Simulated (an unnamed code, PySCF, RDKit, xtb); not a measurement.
# Solving BGeSiH6F, step by step

Only the formula BGeSiH6F is given. Aim: find the structure of lowest free energy at 298.15 K, then its properties.

Plan: many cheap relaxations first (GFN2-xTB), then density-functional screening, relaxation at PBE0-D3(BJ)/def2-SVP, vibrations and a final energy. The numbers are computed, not measured.

7 further runs of the same task are left out: 1 that didn't finish, 6 set aside as unsound or not needed.

**1. Drawing up candidates**

A program enumerates the bonding patterns with one Lewis structure each (two rings at most, one unusual centre or charged pair), with their diastereomers. O–O, O–halogen and N–halogen bonds and N–N–N chains are not drawn. That gives 21 candidates.

c104 F[BH2-][GeH+][SiH3]; c137 [BH3-][SiH+][GeH2][F]; c241 F[SiH2][BH2-][GeH2+]; c282 [F][GeH2][BH][SiH3]; c313 F[B]([SiH3])[GeH3]; c420 [BH3-][GeH+][SiH2]F; c443 [F][GeH2][BH2-][SiH2+]; c457 F[SiH2][BH][GeH3]; c581 F[B@H-]([SiH3])[GeH2+]; c607 B[Si@H](F)[GeH3]; c618 [BH3-][Ge+]([F])[SiH3]; c701 B[SiH2][GeH2][F]; c728 [BH2][GeH2][SiH2]F; c758 [F][GeH+][BH2-][SiH3]; c775 [BH2][Ge@H]([F])[SiH3]; c821 FB[SiH2][GeH3]; c846 F[SiH+][BH2-][GeH3]; c867 [BH3-][Si+](F)[GeH3]; c871 F[B@H-]([SiH2+])[GeH3]; c893 F[BH][GeH2][SiH3]; c896 F[BH2-][SiH+][GeH3].

Candidates are built by distance geometry, with a force field where one applies, in up to four conformers (letters a to d). 14 starts with atoms placed at random are added, to find patterns that the rules miss.

**Question.** With final energies at CCSD(T)/def2-SVP + MP2/def2-TZVPP - MP2/def2-SVP, which structure will this search put lowest in free energy, and by what margin?

| quantity | value |
| --- | --- |
| lowest structure found | F[BH][GeH2][SiH3], singlet, C1 |
| next finalist | [BH2][GeH2][SiH2]F, singlet, 6.5 kcal/mol higher in G |
| share at equilibrium, among the finalists | 100.0 % |
| harmonic wavenumbers, lowest and highest (PBE0-D3(BJ)/def2-SVP) | 38 and 2602 cm⁻¹ |
| rotational constants, same geometry | 0.1842, 0.05888, 0.04836 cm⁻¹ |
| dipole moment (PBE0/def2-TZVPD) | 0.56 D |
| HOMO energy (PBE0/def2-TZVPD) | -7.84 eV |
| LUMO energy (PBE0/def2-TZVPD) | -1.80 eV |
| HOMO–LUMO gap (PBE0/def2-TZVPD) | 6.05 eV |
| lowest excitation (TD-CAM-B3LYP/def2-SVPD) | 4.63 eV (f = 0.024) |
| strongest of the states computed, same level | 7.76 eV (f = 0.147) |
| lowest triplet excitation, same level, Tamm-Dancoff | 3.90 eV |
| vertical ionisation energy | 9.76 eV |
| vertical electron affinity | 0.18 eV |
| vertical triplet less singlet | +3.78 eV |

The search ends on `F[BH][GeH2][SiH3]`. Among the finalists first place is clear (6.5 kcal/mol); structures outside the list aren't covered. HF/STO-3G, r2SCAN-D4/def2-SVP, PBE0-D3(BJ)/def2-SVP, HF/def2-SVP and MP2/def2-SVP already put its bonding pattern lowest among the structures in one piece; GFN2-xTB favours the singlet [BH3][Ge]([F])[SiH3] ‡ (c618a, not a finalist). 8 minima inside the window were never screened. Lowest found is not proven lowest: the search is finite, and each finalist counts with one conformer. Patterns outside the rules of the enumeration were met only by chance. The lowest isomer need not be the one that is made and kept in a bottle, which depends on barriers.

‡ marks the bonded skeleton alone, with all bonds drawn single: no Lewis structure was assigned that passes a check against the bond lengths.
